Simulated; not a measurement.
# MgZn3: the cost of one run

Program: an electronic-structure code. Level of theory: DFT PBE, scalar-relativistic, plane waves, PAW. These are calculated values, not measurements.

### 1 Starting point

The structure is tetragonal, space group I4/mmm (No. 139). Conventional cell: a = 4.118 Å, b = 4.118 Å, c = 7.773 Å, α = 90.00°, β = 90.00°, γ = 90.00°. Mg (site symmetry 4/mmm) has 12 Zn at 2.83 to 2.91 Å as nearest neighbours. Zn (site symmetry 4/mmm) is surrounded by 8 Zn at 2.83 Å and 4 Mg at 2.91 Å. Zn (site symmetry -4m2) has 4 Mg at 2.83 Å and 8 Zn at 2.83 to 2.91 Å as nearest neighbours.

As a file:

```xyz
4
Lattice="-2.0592 2.0592 3.8864 2.0592 -2.0592 3.8864 2.0592 2.0592 -3.8864" Properties=species:S:1:pos:R:3 pbc="T T T"
Mg    0.0000    0.0000    0.0000
Zn    0.0000    0.0000    3.8864
Zn    2.0592    0.0000    1.9432
Zn    0.0000    2.0592    1.9432
```

The structure comes from the Materials Project (structure only).

### 2 A single atom displaced

Against the listed cell: atom 4 (Zn) moved by 0.37 Å.

Input file input.yaml:

```yaml
crystal:
  lattice:
    - [-2.059242, 2.059242, 3.886386]
    - [2.059242, -2.059242, 3.886386]
    - [2.059242, 2.059242, -3.886386]
  atoms:
    - { symbol: Mg, position: [0.0, 0.0, 0.0] }
    - { symbol: Zn, position: [0.5, 0.5, 0.0] }
    - { symbol: Zn, position: [0.25, 0.75, 0.5] }
    - { symbol: Zn, position: [0.7590990679, 0.335151324, 0.6032175917] }
basis:
  ecutwfc: 420
kpoints:
  mp_grid: { grid: [12, 12, 12] }
hamiltonian:
  xc: pbe
scf:
  occupations: { method: gaussian, width: 0.1 }
output:
  forces: true
  stress: true
  eigenvalues: true
```

**Question.** How long does this run take on 1 thread of an x86-64 CPU, shared host, and how much memory does it need?

About 76 s, with a peak of 1.2 GiB.
